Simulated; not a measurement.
# C2H6GeN2: single point in a Gaussian basis

A script is to give a single point in a Gaussian basis; the system is C2H6GeN2.

Computed with an electronic-structure code, driven from Python. Level of theory: PBE/def2-SVP.

## 1. Starting point

Bond lengths: C1–N2 1.460 Å, N2–Ge3 1.872 Å, Ge3–C4 1.895 Å, C4–N5 1.157 Å, C1–H6 1.110 Å, C1–H7 1.111 Å, C1–H8 1.112 Å, N2–H9 1.046 Å, Ge3–H10 1.550 Å, Ge3–H11 1.550 Å. Angles (14 of 16 angles, heavy atoms first): C1–N2–Ge3 109.0°, N2–Ge3–C4 109.9°, Ge3–C4–N5 180.0°, C1–N2–H9 107.8°, Ge3–N2–H9 106.9°, N2–C1–H6 109.3°, N2–C1–H7 110.2°, N2–C1–H8 110.9°, N2–Ge3–H10 109.3°, N2–Ge3–H11 109.7°, C4–Ge3–H10 109.1°, C4–Ge3–H11 109.6°, H6–C1–H7 108.1°, H6–C1–H8 108.5°.

The script holds or builds the structure itself.

## 2. Script

File c2h6gen2.py:

```python
import json

import dft as az
import numpy as np

GEOMETRY = '''
C    -1.47900   -0.47320    0.00950
N    -0.43070   -0.35330   -0.99890
Ge    0.89110    0.81380   -0.37020
C     1.79070    0.03510    1.10460
N     2.33940   -0.44090    2.00520
H    -2.26210   -1.16970   -0.35700
H    -1.95390    0.51510    0.18940
H    -1.06940   -0.87380    0.96280
H     0.01820   -1.29140   -1.10760
H     1.91350    1.08570   -1.50270
H     0.24210    2.15270    0.06480
'''

c2h6gen2 = az.Crystal.molecule()
for line in GEOMETRY.strip().splitlines():
    symbol, *xyz = line.split()
    c2h6gen2 = c2h6gen2.atom(symbol, [float(v) for v in xyz])

calc = c2h6gen2.calculation().basis(gaussian='def2-SVP').functional('pbe').forces()
trace = []
done = calc.session().plan().execute(on_event=trace.append)
data = done.report
for event in trace:
    if event['event'] == 'mean_field_evaluation' and event['data']['evaluation'] <= 25:
        print('pass {evaluation:3d}  E = {energy_ev:.6f} eV  gradient {gradient_ev:.1e}'.format(**event['data']))

for key in ('converged', 'free_energy_ev', 'reference_energy_ev', 'n_frozen', 'n_occupied', 'n_virtual'):
    print(f'{key:22s} {data[key]}')

field = data['mean_field']
print('<S^2> =', round(abs(field['state']['spin_squared']), 4), ' all-electron relativity setting:', field['relativity'])
print('passes:', field['passes'])
if 'symmetry' in field:
    print('occupied orbitals by irrep:', field['symmetry']['occupied'])

symbols = [site.symbol for site in c2h6gen2.cartesian_sites]
print('forces (eV/A)')
for symbol, f in zip(symbols, data['forces_ev_ang']):
    print(f'  {symbol:2s} {f[0]:9.4f} {f[1]:9.4f} {f[2]:9.4f}')

charges = data['charge_distribution']
print('dipole moment', round(4.803205 * float(np.linalg.norm(charges['dipole_moment_e_ang'])), 3), 'D')
print('Mulliken:', [(s, round(q, 3)) for s, q in zip(symbols, charges['mulliken_charges_e'])])
with open('c2h6gen2.json', 'w') as handle:
    json.dump({k: data[k] for k in ('free_energy_ev', 'reference_energy_ev', 'n_occupied', 'n_virtual')}, handle, indent=1)
```

## 3. Running it

On the command line:

```console
$ python c2h6gen2.py
```

What it wrote:

```text
pass   1  E = -61631.380509 eV  gradient 7.3e+01
pass   2  E = -61580.119763 eV  gradient 1.6e+02
pass   3  E = -61640.123317 eV  gradient 3.6e+01
pass   4  E = -61642.117797 eV  gradient 2.3e+01
pass   5  E = -61642.869344 eV  gradient 1.3e+01
pass   6  E = -61643.253788 eV  gradient 2.4e+00
pass   7  E = -61643.268505 eV  gradient 4.6e-01
pass   8  E = -61643.268684 eV  gradient 1.4e-01
pass   9  E = -61643.265385 eV  gradient 1.4e-01
pass  10  E = -61643.265441 eV  gradient 3.0e-02
pass  11  E = -61643.186421 eV  gradient 2.5e-01
pass  12  E = -61643.186533 eV  gradient 5.8e-02
pass  13  E = -61643.186534 eV  gradient 5.4e-02
pass  14  E = -61643.186538 eV  gradient 5.1e-03
pass  15  E = -61643.186538 eV  gradient 9.2e-04
pass  16  E = -61643.186537 eV  gradient 2.2e-03
pass  17  E = -61643.186537 eV  gradient 2.1e-04
pass  18  E = -61643.186537 eV  gradient 9.8e-05
pass  19  E = -61643.186537 eV  gradient 4.4e-05
pass  20  E = -61643.186537 eV  gradient 4.4e-05
converged              True
free_energy_ev         -61643.18657202454
reference_energy_ev    -61643.18657202454
n_frozen               0
n_occupied             [32, 32]
n_virtual              [86, 86]
<S^2> = 0.0  all-electron relativity setting: none
passes: {'evaluations': 18, 'products': 11}
occupied orbitals by irrep: [{'A': 32}, {'A': 32}]
forces (eV/A)
  C    -0.1501   -0.3728   -0.0124
  N     0.7431   -0.0816    0.0657
  Ge   -0.3305    0.5224   -1.3874
  C    -0.4525    0.6525   -0.7757
  N     0.9383   -0.9282    1.5874
  H    -0.1055    0.0398    0.1033
  H    -0.0003   -0.1039    0.0530
  H    -0.3992    0.0205    0.3436
  H    -0.2609    0.5402   -0.1824
  H     0.0566   -0.1100    0.1165
  H    -0.0391   -0.1788    0.0884
dipole moment 2.444 D
Mulliken: [('C', 0.031), ('N', -0.367), ('Ge', 0.359), ('C', -0.224), ('N', 0.001), ('H', 0.04), ('H', 0.049), ('H', 0.035), ('H', 0.14), ('H', -0.031), ('H', -0.034)]
```

It took 2.6 s on 1 thread of Intel Xeon 6975P-C (Granite Rapids), shared host; peak memory 0.22 GiB.

File c2h6gen2.json afterwards:

```json
{
 "free_energy_ev": -61643.18657202454,
 "reference_energy_ev": -61643.18657202454,
 "n_occupied": [
  32,
  32
 ],
 "n_virtual": [
  86,
  86
 ]
}
```

Lines on the test bed's own set-up are left out of the output.

## 4. What the engine kept of the run

The report of the run holds:

| item | value |
| --- | --- |
| SCF cycles in all | 20 |
| orbitals | 118 |
| total energy (eV) | -61643.18657 |

## 5. Again, from the shell

The engine's input of that run, saved to a file, gives the whole log.

File input.yaml:

```yaml
crystal:
  periodic: [false, false, false]
  atoms:
    - { symbol: C, position_ang: [-1.479, -0.4732, 0.0095] }
    - { symbol: "N", position_ang: [-0.4307, -0.3533, -0.9989] }
    - { symbol: Ge, position_ang: [0.8911, 0.8138, -0.3702] }
    - { symbol: C, position_ang: [1.7907, 0.0351, 1.1046] }
    - { symbol: "N", position_ang: [2.3394, -0.4409, 2.0052] }
    - { symbol: H, position_ang: [-2.2621, -1.1697, -0.357] }
    - { symbol: H, position_ang: [-1.9539, 0.5151, 0.1894] }
    - { symbol: H, position_ang: [-1.0694, -0.8738, 0.9628] }
    - { symbol: H, position_ang: [0.0182, -1.2914, -1.1076] }
    - { symbol: H, position_ang: [1.9135, 1.0857, -1.5027] }
    - { symbol: H, position_ang: [0.2421, 2.1527, 0.0648] }
basis:
  gaussian: { orbitals: def2-SVP }
hamiltonian:
  xc: pbe
output:
  forces: true
```

On the command line:

```console
$ dft run input.yaml --threads 1 --pin off --max-ram 4096MiB --backend cpu --events-out ev --progress --plain --runs-dir out
```

What it wrote:

```text
Warning: RAYON_NUM_THREADS=1 ignored (pool sized by the plan → 1); use --threads N
Engine: dft, x86_64-unknown-linux-gnu
Functional definition: PBE
  parameter kappa = 0.804
  parameter beta = 0.06672455060314922
  exchange = pbe_x(kappa = kappa, mu = beta*pi^2/3)
  correlation = pbe_c(beta = beta)
1359 factors; their error is unknown
mean field evaluation 1: about -61631.3805 eV, gradient 7.3e1 eV
mean field evaluation 2: about -61580.1198 eV, gradient 1.6e2 eV
mean field evaluation 4: about -61642.1178 eV, gradient 2.3e1 eV
mean field evaluation 8: about -61643.2687 eV, gradient 1.4e-1 eV
mean field evaluation 16: about -61643.1865 eV, gradient 2.2e-3 eV
mean field -61643.18653685 eV, -2265.3453219766 hartree, gradient 4.4e-5 eV, S^2 0.000000; 0 other end points of the search recorded, 0 dependent functions left out
the calculation of the forces begins
reference -61643.18657202 eV, -2265.3453232693 hartree; 32, 32 occupied and 86, 86 virtual orbitals, 1359 factors
Total energy: -61643.18657202 eV, -2265.3453232693 hartree
Atom 0 at    -1.479000    -0.473200     0.009500 Å, force    -0.150139    -0.372808    -0.012421 eV/Å
Atom 1 at    -0.430700    -0.353300    -0.998900 Å, force     0.743130    -0.081562     0.065651 eV/Å
Atom 2 at     0.891100     0.813800    -0.370200 Å, force    -0.330501     0.522402    -1.387371 eV/Å
Atom 3 at     1.790700     0.035100     1.104600 Å, force    -0.452456     0.652454    -0.775654 eV/Å
Atom 4 at     2.339400    -0.440900     2.005200 Å, force     0.938270    -0.928176     1.587386 eV/Å
Atom 5 at    -2.262100    -1.169700    -0.357000 Å, force    -0.105465     0.039759     0.103263 eV/Å
Atom 6 at    -1.953900     0.515100     0.189400 Å, force    -0.000276    -0.103929     0.052986 eV/Å
Atom 7 at    -1.069400    -0.873800     0.962800 Å, force    -0.399174     0.020460     0.343568 eV/Å
Atom 8 at     0.018200    -1.291400    -1.107600 Å, force    -0.260936     0.540154    -0.182391 eV/Å
Atom 9 at     1.913500     1.085700    -1.502700 Å, force     0.056613    -0.109987     0.116537 eV/Å
Atom 10 at     0.242100     2.152700     0.064800 Å, force    -0.039065    -0.178767     0.088447 eV/Å
Dipole moment:    -0.355216     0.083408    -0.354533 e Å
```

Run time: 2.3 s. Hardware: 1 thread of Intel Xeon 6975P-C (Granite Rapids), shared host; peak memory 0.17 GiB.

Script and command line differ by 0.000 meV in the energy.

## 6. Summary of results

| quantity | value |
| --- | --- |
| total energy | -61643.1866 eV |
| largest force | 2.064 eV/Å |
| dipole moment | 2.44 D |

**Reading.** Forces reach 2.06 eV/Å, so the atoms aren't at rest. Notes:
- The geometry is a force-field or estimated start, not a minimum of this method, and the basis set is short of its limit.
- Early passes use coarser integrals and grids, so their energies can't be compared with the last.
